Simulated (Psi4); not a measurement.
**CH2BrCl (bromochloromethane) at 3 levels**

Aim: a comparison of 3 runs (B3LYP/6-31G*, wB97X-V/def2-SVPD, MP3/def2-SVPD) of CH2BrCl (bromochloromethane). 

The results are computed with Psi4 1.11.

3 further runs of the same task are left out: 3 that didn't finish.

## 1. Starting point

CH2BrCl: 5 atoms, total charge 0, spin state singlet. SMILES: `ClCBr`. The C2–Br3 distance was set to 4.246 Å, away from the relaxed value. At this shape a bond of the SMILES string is far longer than usual.

Bond lengths: Cl1–C2 1.755 Å, C2–H4 1.085 Å, C2–H5 1.085 Å. Angles: Cl1–C2–H4 108.8°, Cl1–C2–H5 108.8°, H4–C2–H5 111.8°.

## 2. Energy and forces at B3LYP/6-31G(d) (spherical functions) (run 1)

The input, job.py:

```python
import psi4

psi4.set_memory(1600000000)
psi4.set_num_threads(1)
psi4.core.set_output_file('psi4.out', False)

mol = psi4.geometry("""
0 1
Cl    -3.189551     0.940259    -0.988966
C     -1.573911     0.830949    -1.666446
Br     1.312450    -0.602100     1.097990
H     -1.256271     1.821259    -1.974706
H     -1.590291     0.136309    -2.499416
symmetry c1
no_reorient
no_com
""")

psi4.set_options({
    'basis': '6-31G*',
    'reference': 'rks',
    'puream': True,
    'e_convergence': 1e-09,
    'd_convergence': 1e-08,
    'scf_type': 'pk',
    'dft_radial_points': 99,
    'dft_spherical_points': 590,
})

result, w = psi4.gradient("b3lyp", return_wfn=True)
psi4.oeprop(w, "MULLIKEN_CHARGES", "LOWDIN_CHARGES", "QUADRUPOLE", title="B3LYP")
print('gradient / Eh bohr^-1')
print(result.np.round(6))
print(f'energy = {w.energy():.10f} Eh')
for k, v in sorted(psi4.core.scalar_variables().items()):
    print(f'{k:45s} {v:18.10f}')
```

On the command line:

```
$ python job.py
```

psi4.out:

```text
[...]
  Running in c1 symmetry.
[...]
  Nuclear repulsion =  139.259440948824988
[...]
  Multiplicity = 1
[...]
  Nalpha       = 30
  Nbeta        = 30
[...]
    Number of basis functions: 68
[...]
   @RKS iter   1: -3072.68970691441109   -1.36204e+00   2.25528e-02 DIIS/ADIIS
[...]
   @RKS iter  33: -3073.22910076738481   -2.50111e-11   6.87773e-09 DIIS
[...]
  @RKS Final Energy: -3073.22910076738481
   => Energetics <=
    Nuclear Repulsion Energy =            139.2594409488249880
    One-Electron Energy =               -4546.7018721268732406
    Two-Electron Energy =                1435.2609463927008164
    DFT Exchange-Correlation Energy =    -101.0476159820374562
    Empirical Dispersion Energy =           0.0000000000000000
    VV10 Nonlocal Energy =                  0.0000000000000000
    Total Energy =                      -3073.2291007673848071
[...]
  -Total Gradient:
     Atom            X                  Y                   Z
    ------   -----------------  -----------------  -----------------
       1       -0.027844046497     0.005586843414    -0.000214740119
       2        0.048764781539    -0.014603467547     0.015849594232
       3        0.007826723950    -0.003963131039     0.007744161229
       4       -0.016261649255    -0.003049030796    -0.014662410372
       5       -0.012479465245     0.016028964552    -0.008721218003
[...]
```

On the terminal:

```text
gradient / Eh bohr^-1
[[-0.027844  0.005587 -0.000215]
 [ 0.048765 -0.014603  0.01585 ]
 [ 0.007827 -0.003963  0.007744]
 [-0.016262 -0.003049 -0.014662]
 [-0.012479  0.016029 -0.008721]]
energy = -3073.2291007674 Eh
CURRENT ENERGY                                  -3073.2291007674
CURRENT REFERENCE ENERGY                        -3073.2291007674
DD SOLVATION ENERGY                                 0.0000000000
DFT FUNCTIONAL TOTAL ENERGY                     -3073.2291007674
DFT TOTAL ENERGY                                -3073.2291007674
DFT VV10 ENERGY                                     0.0000000000
DFT XC ENERGY                                    -101.0476159820
GRID ELECTRONS ALPHA                               30.0000000573
GRID ELECTRONS BETA                                30.0000000573
GRID ELECTRONS TOTAL                               60.0000001147
NUCLEAR REPULSION ENERGY                          139.2594409488
ONE-ELECTRON ENERGY                             -4546.7018721269
PCM POLARIZATION ENERGY                             0.0000000000
PE ENERGY                                           0.0000000000
SCF ITERATION ENERGY                            -3073.2291007674
SCF ITERATIONS                                     33.0000000000
SCF TOTAL ENERGY                                -3073.2291007674
TWO-ELECTRON ENERGY                              1435.2609463927
XC GRID RADIAL POINTS                              99.0000000000
XC GRID SPHERICAL POINTS                          590.0000000000
XC GRID TOTAL POINTS                           274624.0000000000
```

Run time: 17 s. Hardware: 1 thread of Intel Xeon Platinum 8488C (Sapphire Rapids), shared host; peak memory 0.61 GiB.

## 3. The energy at wB97X-V/def2-SVPD (run 2)

The input, ch2brcl.py:

```python
import psi4

psi4.set_memory('1600 MB')
psi4.set_num_threads(1)
psi4.core.set_output_file('output.dat', False)

molecule = psi4.geometry("""
0 1
Cl    -3.189551     0.940259    -0.988966
C     -1.573911     0.830949    -1.666446
Br     1.312450    -0.602100     1.097990
H     -1.256271     1.821259    -1.974706
H     -1.590291     0.136309    -2.499416
units angstrom
symmetry c1
no_reorient
no_com
""")

psi4.set_options({
    'basis': 'def2-SVPD',
    'reference': 'rks',
    'puream': True,
    'e_convergence': 1e-09,
    'd_convergence': 1e-08,
    'scf_type': 'pk',
    'dft_radial_points': 99,
    'dft_spherical_points': 590,
})

e = psi4.energy('wb97x-v', molecule=molecule)
print(f'wb97x-v energy: {e:.10f} Eh')
for k, v in sorted(psi4.core.scalar_variables().items()):
    print(f'{k:45s} {v:18.10f}')
```

On the command line:

```
$ python ch2brcl.py
```

output.dat:

```text
[...]
  Running in c1 symmetry.
[...]
  Nuclear repulsion =  139.259440948824988
[...]
  Multiplicity = 1
[...]
  Nalpha       = 30
  Nbeta        = 30
[...]
    Number of basis functions: 104
[...]
   @RKS iter   1: -3072.21831957126187   -1.58738e+00   1.33540e-02 ADIIS/DIIS
[...]
   @RKS iter  19: -3072.68418739880008   -7.73070e-12   4.31332e-09 DIIS
[...]
  @RKS Final Energy: -3072.68418739880008
   => Energetics <=
    Nuclear Repulsion Energy =            139.2594409488249880
    One-Electron Energy =               -4546.4135916011910012
    Two-Electron Energy =                1431.0955059830598657
    DFT Exchange-Correlation Energy =     -96.8768942840944192
    Empirical Dispersion Energy =           0.0000000000000000
    VV10 Nonlocal Energy =                  0.2513515546008694
    Total Energy =                      -3072.6841873988000771
[...]
 Multipole Moments:
 ------------------------------------------------------------------------------------
     Multipole            Electronic (a.u.)      Nuclear  (a.u.)        Total (a.u.)
 ------------------------------------------------------------------------------------
 L = 1.  Multiply by 2.5417464519 to convert [e a0] to [Debye]
 Dipole X            :         36.7402637          -38.8842236           -2.1439599
 Dipole Y            :         -2.4233098            3.5038640            1.0805543
 Dipole Z            :        -15.6061078           13.5010160           -2.1050918
 Magnitude           :                                                    3.1930508
[...]
```

On the terminal:

```text
wb97x-v energy: -3072.6841873988 Eh
CURRENT ENERGY                                  -3072.6841873988
CURRENT REFERENCE ENERGY                        -3072.6841873988
DD SOLVATION ENERGY                                 0.0000000000
DFT FUNCTIONAL TOTAL ENERGY                     -3072.6841873988
DFT TOTAL ENERGY                                -3072.6841873988
DFT VV10 ENERGY                                     0.2513515546
DFT XC ENERGY                                     -96.8768942841
GRID ELECTRONS ALPHA                               30.0000000449
GRID ELECTRONS BETA                                30.0000000449
GRID ELECTRONS TOTAL                               60.0000000898
NUCLEAR REPULSION ENERGY                          139.2594409488
ONE-ELECTRON ENERGY                             -4546.4135916012
PCM POLARIZATION ENERGY                             0.0000000000
PE ENERGY                                           0.0000000000
SCF ITERATION ENERGY                            -3072.6841873988
SCF ITERATIONS                                     19.0000000000
SCF TOTAL ENERGY                                -3072.6841873988
TWO-ELECTRON ENERGY                              1431.0955059831
XC GRID RADIAL POINTS                              99.0000000000
XC GRID SPHERICAL POINTS                          590.0000000000
XC GRID TOTAL POINTS                           282134.0000000000
```

Wall time 76 s (1 thread of Intel Xeon Platinum 8488C (Sapphire Rapids), shared host); peak memory 0.77 GiB.

## 4. The energy at MP3/def2-SVPD (run 3)

The input, ch2brcl.json:

```json
{
 "schema_name": "qcschema_input",
 "schema_version": 1,
 "molecule": {
  "schema_name": "qcschema_molecule",
  "schema_version": 2,
  "symbols": ["Cl", "C", "Br", "H", "H"],
  "geometry": [-6.02737785, 1.776832, -1.86887489, -2.97426073, 1.57026603, -3.14912654, 2.48017105, -1.1378041, 2.07490039, -2.37400813, 3.44168071, -3.73165352, -3.00521445, 0.25758668, -4.72321171],
  "molecular_charge": 0,
  "molecular_multiplicity": 1,
  "fix_symmetry": "c1",
  "fix_com": true,
  "fix_orientation": true
 },
 "driver": "energy",
 "model": {
  "method": "mp3",
  "basis": "def2-SVPD"
 },
 "keywords": {
  "reference": "rhf",
  "puream": true,
  "e_convergence": 1e-09,
  "d_convergence": 1e-08,
  "scf_type": "pk",
  "num_frozen_docc": 15,
  "mp_type": "conv"
 }
}
```

On the command line:

```
$ psi4 --qcschema ch2brcl.json -n 1 --memory 1600MB
```

stdout:

```text
[...]
  Running in c1 symmetry.
[...]
  Nuclear repulsion =  139.259441007859607
[...]
  Multiplicity = 1
[...]
  Nalpha       = 30
  Nbeta        = 30
[...]
    Number of basis functions: 104
[...]
   @RHF iter   1: -3069.88963688954209   -2.00379e+00   1.13514e-02 ADIIS/DIIS
[...]
   @RHF iter  18: -3070.26396366884410   -3.41061e-11   5.82062e-09 DIIS
[...]
  @RHF Final Energy: -3070.26396366884410
   => Energetics <=
    Nuclear Repulsion Energy =            139.2594410078596070
    One-Electron Energy =               -4547.1402875401818164
    Two-Electron Energy =                1337.6168828634777128
    Total Energy =                      -3070.2639636688440987
[...]
 Multipole Moments:
 ------------------------------------------------------------------------------------
     Multipole            Electronic (a.u.)      Nuclear  (a.u.)        Total (a.u.)
 ------------------------------------------------------------------------------------
 L = 1.  Multiply by 2.5417464519 to convert [e a0] to [Debye]
 Dipole X            :         35.8840331          -38.8842237           -3.0001905
 Dipole Y            :         -2.0030498            3.5038641            1.5008143
 Dipole Z            :        -16.4105955           13.5010160           -2.9095795
 Magnitude           :                                                    4.4406350
[...]
	SCS-MP2 Total Energy (a.u.)        : -3070.81546174709501
	SOS-MP2 Total Energy (a.u.)        : -3070.80667102560074
[...]
	SOS-PI-MP2 Total Energy (a.u.)     : -3070.84841774535107
[...]
	MP2 Total Energy (a.u.)            : -3070.83304319008448
[...]
	SCS-MP3 Total Energy (a.u.)        : -3070.81797231753990
[...]
	MP3 Total Energy (a.u.)            : -3070.84308547186401
[...]
```

The result, in JSON:

```text
{
 "driver": "energy",
 "model": {
  "method": "mp3",
  "basis": "def2-SVPD"
 },
 "success": true,
 "return_result": -3070.843085471864,
 "properties": {
  "calcinfo_nbasis": 104,
  "calcinfo_nmo": 104,
  "calcinfo_nalpha": 30,
  "calcinfo_nbeta": 30,
  "calcinfo_natom": 5,
  "nuclear_repulsion_energy": 139.2594410078596,
  "return_energy": -3070.843085471864,
  "scf_one_electron_energy": -4547.140287540182,
  "scf_two_electron_energy": 1337.6168828634777,
  "scf_dipole_moment": [-3.000190538100476, 1.500814289976975, -2.9095794670206487],
  "scf_total_energy": -3070.263963668844,
  "scf_iterations": 18,
  "mp2_same_spin_correlation_energy": -0.15161232373543782,
  "mp2_opposite_spin_correlation_energy": -0.4174671975050495,
  "mp2_singles_energy": 0.0,
  "mp2_doubles_energy": -0.5690795212404873,
  "mp2_correlation_energy": -0.5690795212403827,
  "mp2_total_energy": -3070.8330431900845
 }
}
```

It took 11 s on 1 thread of Intel Xeon Platinum 8488C (Sapphire Rapids), shared host; peak memory 0.86 GiB.

## 5. Overview of the runs

```
run                               level      task  frozen core orbitals   energy (Eh)  dipole moment (D)  HOMO energy (eV)  LUMO energy (eV)  wall time
  1  B3LYP/6-31G* (spherical functions)  gradient                     0  -3073.229101               6.85             -6.89             -6.01       17 s
  2                   wB97X-V/def2-SVPD    energy                     0  -3072.684187               8.12             -8.82             -4.74       76 s
  3                       MP3/def2-SVPD    energy                    15  -3070.843085                  –             -8.25             -3.81       11 s
```

## 6. What came out

```
                                           quantity           value
                                run 3: total energy  -3070.84309 Eh
         run 3: HOMO energy (Hartree–Fock orbitals)        -8.25 eV
         run 3: LUMO energy (Hartree–Fock orbitals)        -3.81 eV
       run 3: HOMO–LUMO gap (Hartree–Fock orbitals)         4.44 eV
run 3: correlation energy (15 core orbitals frozen)      -579.1 mEh
```

**Reading.** Totals of different functionals can't be ranked against each other. In runs 1, 2, 3 a closed-shell determinant meets a far-stretched bond, which it describes badly. All runs together took 1.7 min, the longest 76 s.
